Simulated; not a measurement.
# CH₅BGeO: trial inputs and their diagnosis

Aim: try 3 inputs for CH₅BGeO as typed, read how each ends, and find what has to change.

Program: an electronic-structure code, Gaussian basis. Level of theory: the settings change from run to run. These are calculated values, not measurements.

## 1. The molecule

An earlier PBE0-D4 in a triple-zeta def2 set relaxation fixed the geometry.

SMILES `B1[CH2][GeH2][O]1`, 9 atoms, charge 0, spin multiplicity 1.

Atoms are counted from 1 here; the program's logs count them from 0.

Bond lengths: B1–C2 1.603 Å, B1–O4 1.360 Å, B1–H5 1.200 Å, C2–Ge3 1.950 Å, C2–H6 1.091 Å, C2–H7 1.091 Å, Ge3–O4 1.849 Å, Ge3–H8 1.537 Å, Ge3–H9 1.537 Å. Angles: C2–B1–O4 108.3°, C2–B1–H5 129.7°, O4–B1–H5 122.0°, B1–C2–Ge3 81.3°, B1–C2–H6 116.2°, B1–C2–H7 116.2°, Ge3–C2–H6 116.3°, Ge3–C2–H7 116.3°, H6–C2–H7 108.7°, C2–Ge3–O4 78.5°, C2–Ge3–H8 120.6°, C2–Ge3–H9 120.6°, O4–Ge3–H8 109.8°, O4–Ge3–H9 109.8°, H8–Ge3–H9 111.3°, B1–O4–Ge3 91.9°.

## 2. Input 1

Input file in.yaml:

```yaml
crystal:
  periodic: [false, false, false]
  atoms:
    - {symbol: B, position_ang: [-0.462168, -0.149717, 1.163940]}
    - {symbol: C, position_ang: [0.748965, -0.611587, 0.221055]}
    - {symbol: Ge, position_ang: [-0.179622, 0.549356, -1.040640]}
    - {symbol: O, position_ang: [-1.257654, 0.694138, 0.454118]}
    - {symbol: H, position_ang: [-0.702662, -0.444491, 2.301600]}
    - {symbol: H, position_ang: [0.783666, -1.671962, -0.032835]}
    - {symbol: H, position_ang: [1.746050, -0.292610, 0.527878]}
    - {symbol: H, position_ang: [-0.983369, -0.047378, -2.207569]}
    - {symbol: H, position_ang: [0.395296, 1.928050, -1.404646]}
basis:
  gaussian: {orbitals: pcseg-2, point_charges: [{charge: 2.00, position_ang: [6.404, -0.874, -0.402]}]}
hamiltonian: {xc: {name: B3LYP-D3}}
output: {forces: true}
```

On the command line:

```console
> dft run in.yaml --threads 2 --pin off --events-out ev --progress --plain --max-ram 4352MiB
```

The log of the run:

```text
Error: YAML parse error: error: line 15 column 19: hamiltonian.xc: no functional is named "B3LYP-D3"; the names, which are not case-sensitive, are SVWN5, SPW92, PBE, PBE0, PBEsol, revPBE, revPBE0, RPBE, rPW86-PBE, HSE06, wPBEh, LC-wPBE, HISS, HF, BLYP, B3LYP, B3LYP5, BHLYP, CAM-B3LYP, r2SCAN, r2SCANh, r2SCAN0, r2SCAN50, B97, wB97, wB97X, wB97X-V, B97M-V, wB97M-V, B2PLYP, B2GP-PLYP, PBE0-DH, PBE-QIDH
  --> <input>:15:19
   |
13 | basis:
14 |   gaussian: {orbitals: pcseg-2, point_charges: [{charge: 2.00, position_ang: [6.404…
15 | hamiltonian: {xc: {name: B3LYP-D3}}
   |                   ^ hamiltonian.xc: no functional is named "B3LYP-D3"; the names, which are not case-sensitive, are SVWN5, SPW92, PBE, PBE0, PBEsol, revPBE, revPBE0, RPBE, rPW86-PBE, HSE06, wPBEh, LC-wPBE, HISS, HF, BLYP, B3LYP, B3LYP5, BHLYP, CAM-B3LYP, r2SCAN, r2SCANh, r2SCAN0, r2SCAN50, B97, wB97, wB97X, wB97X-V, B97M-V, wB97M-V, B2PLYP, B2GP-PLYP, PBE0-DH, PBE-QIDH
16 | output: {forces: true}
   |
```

Wall time 0.05 s (2 threads of Arm Neoverse V1, shared host).

What is wrong: Refused before any calculation. The method's name isn't one that the program takes here. 

## 3. Input 2

Input file in.yaml:

```yaml
crystal:
  periodic: [false, false, false]
  atoms:
    - {symbol: B, position_ang: [-0.462168, -0.149717, 1.163940]}
    - {symbol: C, position_ang: [0.748965, -0.611587, 0.221055]}
    - {symbol: Ge, position_ang: [-0.179622, 0.549356, -1.040640]}
    - {symbol: O, position_ang: [-1.257654, 0.694138, 0.454118]}
    - {symbol: H, position_ang: [-0.702662, -0.444491, 2.301600]}
    - {symbol: H, position_ang: [0.783666, -1.671962, -0.032835]}
    - {symbol: H, position_ang: [1.746050, -0.292610, 0.527878]}
    - {symbol: H, position_ang: [-0.983369, -0.047378, -2.207569]}
    - {symbol: H, position_ang: [0.395296, 1.928050, -1.404646]}
basis:
  gaussian: {orbitals: pcseg-2, nuclear_model: gaussian}
magnetization: {spin_polarized: true, initial_magnetization: 1}
hamiltonian: {xc: {name: r2SCAN0}, dispersion: d3bjatm, pseudopotentials: {relativity: none}}
output: {forces: true}
```

Launched as before.

The log of the run:

```text
Error: a molecule whose nuclei and cores have a total charge of 56 cannot have a net charge of 0 together with 1 unpaired electrons
```

Wall time 0.05 s (2 threads of Arm Neoverse V1, shared host).

**Diagnosis.** Refused before any calculation. The number of unpaired electrons doesn't fit the electron count. Fix: make charge and initial_magnetization agree: an even electron count takes an even number of unpaired electrons.

## 4. Input 3

Input file in.yaml:

```yaml
crystal:
  periodic: [false, false, false]
  atoms:
    - {symbol: B, position_ang: [-0.434475, -0.195995, 1.151962]}
    - {symbol: C, position_ang: [0.770917, -0.593677, 0.219848]}
    - {symbol: Ge, position_ang: [-0.171890, 0.529209, -1.064606]}
    - {symbol: O, position_ang: [-1.237361, 0.679344, 0.479245]}
    - {symbol: H, position_ang: [-0.664304, -0.408342, 2.314579]}
    - {symbol: H, position_ang: [0.762437, -1.672456, -0.053998]}
    - {symbol: H, position_ang: [1.795874, -0.272414, 0.479302]}
    - {symbol: H, position_ang: [-0.981656, -0.051926, -2.172164]}
    - {symbol: H, position_ang: [0.365279, 1.935571, -1.419761]}
basis:
  gaussian: {orbitals: cc-pVTZ-DK}
hamiltonian: {xc: {name: revPBE}}
smearing: {width: 0.1}
output: {forces: true}
```

The command is unchanged.

The log of the run:

```text
Error: YAML parse error: error: line 16 column 1: unknown field `smearing`, expected one of crystal, accuracy, basis, kpoints, hamiltonian, magnetization, projection, total_charge, correlation, batch, efield, external_charges, scf, relax, neb, saddle, md, ramp, phonons, dielectric, real_time, elastic, magnetic_configurations, gw, evaluate, workflow, output, checkpoint, execution
  --> <input>:16:1
   |
14 |   gaussian: {orbitals: cc-pVTZ-DK}
15 | hamiltonian: {xc: {name: revPBE}}
16 | smearing: {width: 0.1}
   | ^ unknown field `smearing`, expected one of crystal, accuracy, basis, kpoints, hamiltonian, magnetization, projection, total_charge, correlation, batch, efield, external_charges, scf, relax, neb, saddle, md, ramp, phonons, dielectric, real_time, elastic, magnetic_configurations, gw, evaluate, workflow, output, checkpoint, execution
17 | output: {forces: true}
   |
```

Wall time 0.05 s (2 threads of Arm Neoverse V1, shared host).

**Diagnosis.** The program refused the input. The input holds a key that doesn't belong there. Its coordinates are also moved off the relaxed structure. To mend it, remove the key, or spell it as the input reference has it.

## 5. Summary

```csv
input,level,ended,cause,time
1,B3LYP-D3/pcseg-2,refused,the method's name isn't one that the program takes here,0.05 s
2,r2SCAN0/pcseg-2,refused,the number of unpaired electrons doesn't fit the electron count,0.05 s
3,revPBE/cc-pVTZ-DK,refused,the input holds a key that doesn't belong there,0.05 s
```

**Reading.** 3 refused. A refusal costs next to no computing time.
